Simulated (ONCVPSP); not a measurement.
# Tc: generating and testing an ONCV potential

Task: generate the file, and judge it by its errors in other configurations, its logarithmic derivatives, its ghosts and its cutoff.

The numbers are computed with ONCVPSP 4.0.1.1 (patched build) (PBEsol, scalar-relativistic, spin-unpolarised reference atom).

## 1. Settings

Typed settings, in words:

```json
{
  "element": "technetium (Tc, Z = 43)",
  "type": "optimised norm-conserving Vanderbilt (ONCV)",
  "frozen core": "[Ar] 3d10",
  "valence charge": "15",
  "reference configuration": "4s2 4p6 4d5 5s2",
  "partial waves": "4s+5s: rc 2.05 bohr, ncon 4, nbas 9, qcut 6.5 1/bohr, 2 projectors; 4p: rc 1.25 bohr, ncon 4, nbas 9, qcut 5.9 1/bohr, 3 projectors, debl 3 Ha; 4d: rc 2.10 bohr, ncon 4, nbas 9, qcut 7.9 1/bohr, 1 projector; f scattering state at 0.21 Ha: rc 1.80 bohr, ncon 4, nbas 8, qcut 6.7 1/bohr, 2 projectors, debl 0.9 Ha",
  "local potential": "polynomial inside 0.90 bohr (lpopt 5, dvloc0 2 Ha)",
  "core correction": "not asked for"
}
```

An earlier all-electron run gives the scale for the radii.

All-electron outer shells of the reference configuration (PBEsol, scalar-relativistic, ld1.x):

```tsv
shell	level (eV)	outermost node (bohr)	outermost maximum (bohr)
3d	-249.88	–	0.31
4s	-73.32	0.50	0.95
4p	-45.30	0.51	1.03
4d	-6.67	0.50	1.27
5s	-5.08	1.28	2.72
5p	-1.38	1.45	3.63
```

## 2. Generation

Tc.dat

```
# ATOM AND REFERENCE CONFIGURATION
# atsym  z   nc   nv     iexc    psfile
  Tc 43.00    6    4  -116133      upf
#
#   n    l    f
    1    0    2.00
    2    0    2.00
    2    1    6.00
    3    0    2.00
    3    1    6.00
    3    2   10.00
    4    0    2.00
    4    1    6.00
    4    2    5.00
    5    0    2.00
#
# PSEUDOPOTENTIAL AND OPTIMIZATION
# lmax
    3
#
#   l,   rc,      ep,       ncon, nbas, qcut
    0    2.05    0.00    4    9    6.50
    1    1.25    0.00    4    9    5.90
    2    2.10    0.00    4    9    7.90
    3    1.80    0.21    4    8    6.70
#
# LOCAL POTENTIAL
# lloc, lpopt,  rc(5),   dvloc0
    4    5    0.90    2.00
#
# VANDERBILT-KLEINMAN-BYLANDER PROJECTORs
# l, nproj, debl
    0    2    0.50
    1    3    3.00
    2    1    2.80
    3    2    0.90
#
# MODEL CORE CHARGE
# icmod, fcfact, rcfact
    0    0.00    0.00
#
# LOG DERIVATIVE ANALYSIS
# epsh1, epsh2, depsh
   -4.00    5.00    0.02
#
# OUTPUT GRID
# rlmax, drl
    6.00    0.01
#
# TEST CONFIGURATIONS
# ncnf
    4
# nvcnf
#   n    l    f
    4
    4    0    2.00
    4    1    6.00
    4    2    5.00
    5    0    1.00
#
    4
    4    0    2.00
    4    1    6.00
    4    2    5.00
    5    0    0.00
#
    4
    4    0    2.00
    4    1    6.00
    4    2    4.00
    5    0    0.00
#
    5
    4    0    2.00
    4    1    6.00
    4    2    5.00
    5    0    0.00
    5    1    1.00
#
```

The run is started by

```sh
$ oncvpsp.x < Tc.dat > Tc.out
```

The output, Tc.out (without the consistency checks and plot data):

```text
ONCVPSP  (Optimized Norm-Conservinng Vanderbilt PSeudopotential)
scalar-relativistic version 4.0.1.1, modified

#   n    l    f        energy (Ha)
    1    0    2.00    -7.6644335E+02
    2    0    2.00    -1.0935741E+02
    2    1    6.00    -9.7893094E+01
    3    0    2.00    -1.9039075E+01
    3    1    6.00    -1.5276566E+01
    3    2   10.00    -9.1830819E+00
    4    0    2.00    -2.6943232E+00
    4    1    6.00    -1.6647609E+00
    4    2    5.00    -2.4514191E-01
    5    0    2.00    -1.8674847E-01

Reference configufation results
  iterations    25
  all-electron total energy (Ha)   -4.28334315D+03

Begin loop to  construct optimized pseudo wave functions
and semi-local pseudopoentials for all angular momenta

Calculating optimized projector #   1

 for l=   0

    Fraction of norm inside rc  0.986975
    Optimizing pswf for qcut=   6.49 a_B^-1,  ecut=  21.08 Ha
    Residual kinetic energy error=  1.94D-07 Ha

    Energy error per electron        Cutoff
         Ha          eV             Ha
         0.01000     0.27211        4.99
         0.00100     0.02721       10.99
         0.00010     0.00272       15.00
         0.00001     0.00027       17.52

Calculating optimized projector #   2

 for l=   0

    Fraction of norm inside rc  0.125294
    Optimizing pswf for qcut=   6.49 a_B^-1,  ecut=  21.08 Ha
    Residual kinetic energy error=  9.95D-07 Ha

    Energy error per electron        Cutoff
         Ha          eV             Ha
         0.01000     0.27211        4.13
         0.00100     0.02721       11.16
         0.00010     0.00272       15.62
         0.00001     0.00027       18.47

   Wellstate for l =  1  n =  6
     eigenvalue =   1.3352
     asymptotic potential =   1.8352
     half-point radius =  3.9402

   Wellstate for l =  1  n =  7
     eigenvalue =   4.3352
     asymptotic potential =   4.8352
     half-point radius =  3.1571

Calculating optimized projector #   1

 for l=   1

    Fraction of norm inside rc  0.620069
    Optimizing pswf for qcut=   5.89 a_B^-1,  ecut=  17.32 Ha
    Residual kinetic energy error=  5.27D-03 Ha

    Energy error per electron        Cutoff
         Ha          eV             Ha
         0.01000     0.27211       10.39
         0.00100     0.02721       98.29
         0.00010     0.00272      171.92
         0.00001     0.00027      220.42

Calculating optimized projector #   2

 for l=   1

    Fraction of norm inside rc  0.051443
    Optimizing pswf for qcut=   5.89 a_B^-1,  ecut=  17.32 Ha
    Residual kinetic energy error=  1.66D-03 Ha

    Energy error per electron        Cutoff
         Ha          eV             Ha
         0.01000     0.27211        9.29
         0.00100     0.02721       20.77
         0.00010     0.00272       66.05
         0.00001     0.00027      161.17

Calculating optimized projector #   3

 for l=   1

    Fraction of norm inside rc  0.044015
    Optimizing pswf for qcut=   5.89 a_B^-1,  ecut=  17.32 Ha
    Residual kinetic energy error=  4.48D-03 Ha

    Energy error per electron        Cutoff
         Ha          eV             Ha
         0.01000     0.27211       11.82
         0.00100     0.02721       28.01
         0.00010     0.00272      106.31
         0.00001     0.00027      246.07

Calculating optimized projector #   1

 for l=   2

    Fraction of norm inside rc  0.745281
    Optimizing pswf for qcut=   7.91 a_B^-1,  ecut=  31.28 Ha
    Residual kinetic energy error=  4.68D-08 Ha

    Energy error per electron        Cutoff
         Ha          eV             Ha
         0.01000     0.27211       15.15
         0.00100     0.02721       19.48
         0.00010     0.00272       23.10
         0.00001     0.00027       25.97

   Wellstate for l =  3  n =  4
     eigenvalue =   0.2100
     asymptotic potential =   0.7100
     half-point radius = 12.5493

   Wellstate for l =  3  n =  5
     eigenvalue =   1.1100
     asymptotic potential =   1.6100
     half-point radius =  5.2967

Calculating optimized projector #   1

 for l=   3

    Fraction of norm inside rc  0.001450
    Optimizing pswf for qcut=   6.71 a_B^-1,  ecut=  22.51 Ha
    Residual kinetic energy error=  1.22D-06 Ha

    Energy error per electron        Cutoff
         Ha          eV             Ha
         0.01000     0.27211        0.87
         0.00100     0.02721        4.69
         0.00010     0.00272       12.36
         0.00001     0.00027       18.20

Calculating optimized projector #   2

 for l=   3

    Fraction of norm inside rc  0.173702
    Optimizing pswf for qcut=   6.71 a_B^-1,  ecut=  22.51 Ha
    Residual kinetic energy error=  7.11D-04 Ha

    Energy error per electron        Cutoff
         Ha          eV             Ha
         0.01000     0.27211       16.36
         0.00100     0.02721       21.76
         0.00010     0.00272       34.53
         0.00001     0.00027       63.69

Construct Vanderbilt / Kleinmman-Bylander projectors

B matrix Hermiticity error, ll=   0
   1   2    2.4484E-04

  Orthonormal projector coefficients  1.2898E+01  1.5894E+00

B matrix Hermiticity error, ll=   1
   1   2   -3.4507E-04
   1   3    7.1453E-04
   2   3    1.4691E-04

  Orthonormal projector coefficients  4.1573E+01  1.1728E+01  3.1032E+00

B matrix Hermiticity error, ll=   3
   1   2    1.9991E-06

  Orthonormal projector coefficients -5.2731E+00 -4.1430E+00

Pseudoatom total energy  -80.815361

Diagnostic tests using Vanderbilt-Kleinman-Bylander pseudopotentials
  1 or more projectors used as specified by nproj input data

   l    rcore       rmatch      e in        delta e   norm test  slope test

   0   2.0578921   2.1203742  -2.6943232   0.0000013   1.0001556   1.0001352
   0   2.0578921   2.1203742  -0.1867485   0.0000009   1.0000232   1.0000185

   1   1.2525360   1.2905657  -1.6647609  -0.0000224   1.0001473   1.0001832
   1   1.2525360   1.2905657   1.3352391   0.0000046   1.0004319   1.0004319
   1   1.2525360   1.2905657   4.3352391   0.0001308   1.0005622   1.0005622

   2   2.1077278   2.1717230  -0.2451419  -0.0000011   0.9999988   1.0000053

   3   1.8041267   1.8589039   0.2100000   0.0000151   1.0000464   1.0000464
   3   1.8041267   1.8589039   1.1100000   0.0000178   1.0001046   1.0001046

 Testing for bound ghosts
   n   l    E NL Schr. Eq   E Basis Diag.   E Cutoff

   1   0       -2.694322       -2.694318     83.13
   2   0       -0.186748       -0.169570     83.13

   2   1       -1.664783       -1.664062    318.45

   3   2       -0.245143       -0.244429     77.61

 Testing for highly-localized positive-energy ghosts
       l    <radius>/rc     E Basis Diag.   E Cutoff

       0        0.389949        1.610063     83.13  WARNING - GHOST(+)

       1        0.806933      194.513616    318.45  WARNING - GHOST(+)

Test configuration 0

   n   l     f        eae           eps        diff
   1   0  2.0000 -766.44335260
   2   0  2.0000 -109.35741242
   2   1  6.0000  -97.89309351
   3   0  2.0000  -19.03907453
   3   1  6.0000  -15.27656580
   3   2 10.0000   -9.18308185
   4   0  2.0000   -2.69432318   -2.69432186    1.32D-06
   4   1  6.0000   -1.66476089   -1.66478331   -2.24D-05
   4   2  5.0000   -0.24514191   -0.24514298   -1.07D-06
   5   0  2.0000   -0.18674847   -0.18674758    8.86D-07

    Total energies and differences
      AE_ref= -4.28334315D+03  AE_tst= -4.28334315D+03  dif=  0.00D+00
      PS_ref= -8.08153610D+01  PS_tst= -8.08153610D+01  dif=  2.27D-13
      PSP excitation error= -2.27D-13

Test configuration 1

   n   l     f        eae           eps        diff
   1   0  2.0000 -766.72302414
   2   0  2.0000 -109.63392565
   2   1  6.0000  -98.16980861
   3   0  2.0000  -19.31625936
   3   1  6.0000  -15.55373531
   3   2 10.0000   -9.46001777
   4   0  2.0000   -2.97282263   -2.97383408   -1.01D-03
   4   1  6.0000   -1.94378563   -1.94417713   -3.92D-04
   4   2  5.0000   -0.51876032   -0.51874757    1.28D-05
   5   0  1.0000   -0.42007012   -0.42013652   -6.64D-05

    Total energies and differences
      AE_ref= -4.28334315D+03  AE_tst= -4.28304194D+03  dif=  3.01D-01
      PS_ref= -8.08153610D+01  PS_tst= -8.05140766D+01  dif=  3.01D-01
      PSP excitation error= -7.47D-05

Test configuration 2

   n   l     f        eae           eps        diff
   1   0  2.0000 -767.04442633
   2   0  2.0000 -109.95079525
   2   1  6.0000  -98.48696843
   3   0  2.0000  -19.63370695
   3   1  6.0000  -15.87115593
   3   2 10.0000   -9.77713789
   4   0  2.0000   -3.29052546   -3.29330758   -2.78D-03
   4   1  6.0000   -2.26147630   -2.26256320   -1.09D-03
   4   2  5.0000   -0.82656679   -0.82663164   -6.48D-05

    Total energies and differences
      AE_ref= -4.28334315D+03  AE_tst= -4.28249655D+03  dif=  8.47D-01
      PS_ref= -8.08153610D+01  PS_tst= -7.99684426D+01  dif=  8.47D-01
      PSP excitation error= -3.19D-04

Test configuration 3

   n   l     f        eae           eps        diff
   1   0  2.0000 -767.58333237
   2   0  2.0000 -110.49624298
   2   1  6.0000  -99.03200494
   3   0  2.0000  -20.17318862
   3   1  6.0000  -16.41060957
   3   2 10.0000  -10.31748079
   4   0  2.0000   -3.80680930   -3.80967950   -2.87D-03
   4   1  6.0000   -2.76809172   -2.76857584   -4.84D-04
   4   2  4.0000   -1.29112360   -1.29076195    3.62D-04

    Total energies and differences
      AE_ref= -4.28334315D+03  AE_tst= -4.28144219D+03  dif=  1.90D+00
      PS_ref= -8.08153610D+01  PS_tst= -7.89141192D+01  dif=  1.90D+00
      PSP excitation error= -2.87D-04

Test configuration 4

   n   l     f        eae           eps        diff
   1   0  2.0000 -766.77051907
   2   0  2.0000 -109.68026838
   2   1  6.0000  -98.21611746
   3   0  2.0000  -19.36329950
   3   1  6.0000  -15.60074833
   3   2 10.0000   -9.50691945
   4   0  2.0000   -3.02040263   -3.02259064   -2.19D-03
   4   1  6.0000   -1.99119146   -1.99205415   -8.63D-04
   4   2  5.0000   -0.56180281   -0.56180137    1.44D-06
   5   1  1.0000   -0.27683190   -0.27687281   -4.09D-05

    Total energies and differences
      AE_ref= -4.28334315D+03  AE_tst= -4.28287163D+03  dif=  4.72D-01
      PS_ref= -8.08153610D+01  PS_tst= -8.03436544D+01  dif=  4.72D-01
      PSP excitation error= -1.86D-04
```

Wall time 6.6 s (1 thread of Neoverse-V1, shared host).

All-electron and pseudo partial waves u(r) = r·R(r), from the program's wave files:

| r (bohr) | 4p AE | 4p PS |
| --- | --- | --- |
| 0.105 | 0.2915 | 0.0245 |
| 0.210 | -0.3254 | 0.0996 |
| 0.315 | -0.5547 | 0.2177 |
| 0.420 | -0.3253 | 0.3597 |
| 0.525 | 0.0791 | 0.5160 |
| 0.630 | 0.4677 | 0.6754 |
| 0.735 | 0.7617 | 0.8133 |
| 0.840 | 0.9464 | 0.9193 |
| 0.945 | 1.0348 | 0.9982 |
| 1.050 | 1.0496 | 1.0354 |
| 1.155 | 1.0137 | 1.0125 |
| 1.260 | 0.9464 | 0.9463 |
| 1.365 | 0.8622 | 0.8621 |
| 1.470 | 0.7714 | 0.7713 |
| 1.575 | 0.6806 | 0.6805 |
| 1.680 | 0.5941 | 0.5940 |
| 1.785 | 0.5143 | 0.5142 |
| 1.890 | 0.4422 | 0.4422 |
| 1.995 | 0.3782 | 0.3782 |
| 2.100 | 0.3221 | 0.3221 |
| 2.205 | 0.2733 | 0.2733 |
| 2.310 | 0.2313 | 0.2312 |
| 2.415 | 0.1952 | 0.1951 |
| 2.520 | 0.1644 | 0.1644 |
| 2.625 | 0.1382 | 0.1382 |
| 2.730 | 0.1160 | 0.1160 |

## 3. The configuration tests of the same run

The tests as a table, with energies relative to 4s2 4p6 4d5 5s2.

| valence configuration | charge | ΔE all-electron (eV) | error AE − PS (meV) |
| --- | --- | --- | --- |
| 4s2 4p6 4d5 5s1 | +1 | 8.196 | -2.0 |
| 4s2 4p6 4d5 5s0 | +2 | 23.037 | -8.7 |
| 4s2 4p6 4d4 5s0 | +3 | 51.728 | -7.8 |
| 4s2 4p6 4d5 5s0 5p1 | +1 | 12.831 | -5.1 |

## 4. Scattering by logarithmic derivatives

Taken from the files of the generation run. The phase is arctan(r·R′/R) of the radial function R, unwrapped, with energies in Ha. A pole is an energy at which the radial function vanishes at the test radius. The pseudo phase is shifted by a multiple of π to meet the all-electron one at the reference energy. Levels narrower than the energy grid can be missing from the poles. The last column is the largest difference on the grid between −0.5 and +0.5 Ha.

```tsv
channel	radius (bohr)	reference (Ha)	poles AE	poles PS	window around the reference with phases within 0.05 rad (Ha)	largest difference near zero (rad)
s	2.08	-0.19	-2.59, 3.04	-2.59, 1.55, 3.21	below 1.4	0.002
p	1.27	-1.66	1.50	1.50	the whole range	0.000
d	2.13	-0.25	0.25, 4.99	0.26	the whole range	0.001
f	1.83	0.21	2.72	2.71	below 3.9	0.000
```

Phases (rad) along the scan:

| E (Ha) | s AE | s PS | d AE | d PS |
| --- | --- | --- | --- | --- |
| -3.98 | 1.308 | 1.308 | 1.366 | 1.366 |
| -3.50 | 1.250 | 1.250 | 1.348 | 1.348 |
| -3.02 | 0.997 | 0.997 | 1.324 | 1.324 |
| -2.54 | -1.625 | -1.625 | 1.292 | 1.292 |
| -2.06 | -1.808 | -1.808 | 1.242 | 1.242 |
| -1.58 | -1.907 | -1.907 | 1.156 | 1.156 |
| -1.10 | -2.037 | -2.038 | 0.950 | 0.951 |
| -0.62 | -2.287 | -2.287 | 0.025 | 0.025 |
| -0.14 | -2.908 | -2.908 | -1.298 | -1.298 |
| 0.34 | -3.838 | -3.841 | -1.608 | -1.607 |
| 0.82 | -4.286 | -4.293 | -1.783 | -1.781 |
| 1.30 | -4.473 | -4.497 | -2.013 | -2.008 |
| 1.78 | -4.574 | -7.665 | -2.636 | -2.608 |
| 2.26 | -4.638 | -7.762 | -3.871 | -3.841 |
| 2.74 | -4.686 | -7.814 | -4.337 | -4.326 |
| 3.22 | -4.727 | -7.855 | -4.503 | -4.497 |
| 3.70 | -4.765 | -7.891 | -4.589 | -4.585 |
| 4.18 | -4.807 | -7.929 | -4.644 | -4.641 |
| 4.66 | -4.858 | -7.973 | -4.687 | -4.684 |

## 5. Convergence and ghost test

Read off the output, the cutoffs (Ha) at which the residual kinetic energy of the hardest occupied pseudo-wave falls to 1 and 0.1 mHa per electron: 98 Ha and 172 Ha.

The program's own ghost test: no bound ghost flagged; GHOST(+) flagged for s at 43.8 eV, p at 5293.0 eV.

Cutoff (Ha) at which the first wave of each channel reaches a given error (Ha per electron):

| error | s | p | d | f |
| --- | --- | --- | --- | --- |
| 1.0e-02 | 5.0 | 10.4 | 15.2 | 0.9 |
| 3.2e-03 | 6.0 | 24.9 | 17.4 | 1.8 |
| 1.0e-03 | 11.0 | 98.3 | 19.5 | 4.7 |
| 3.2e-04 | 13.2 | 156.9 | 21.4 | 8.6 |
| 1.0e-04 | 15.0 | 171.9 | 23.1 | 12.4 |
| 3.2e-05 | 16.3 | 183.4 | 24.7 | 15.4 |
| 1.0e-05 | 17.5 | 220.4 | 26.0 | 18.2 |

## 6. What came out

```
                                                quantity                          value
  cutoffs for 1 and 0.1 mHa per electron, occupied waves               98 Ha and 172 Ha
                                            bound ghosts                     none found
                                          GHOST(+) flags       s at 44 eV, p at 5293 eV
                            largest test error (AE − PS)  -8.7 meV, for 4s2 4p6 4d5 5s0
largest phase difference near zero energy, channels read                      0.002 rad
```

The worst unpolarised test, 4s2 4p6 4d5 5s0, is off by 8.7 meV on 23.0 eV; by total energies transferability rates as good. The potential is very hard: the looser tolerance needs 98 Ha. At the looser tolerance the 4p wave is the slowest; 4d needs 19 Ha. The program's ghost test flags no bound state. Near zero energy the phases of the channels with partial waves agree within 0.002 rad. The program also flags highly localised states, GHOST(+) (s, p).
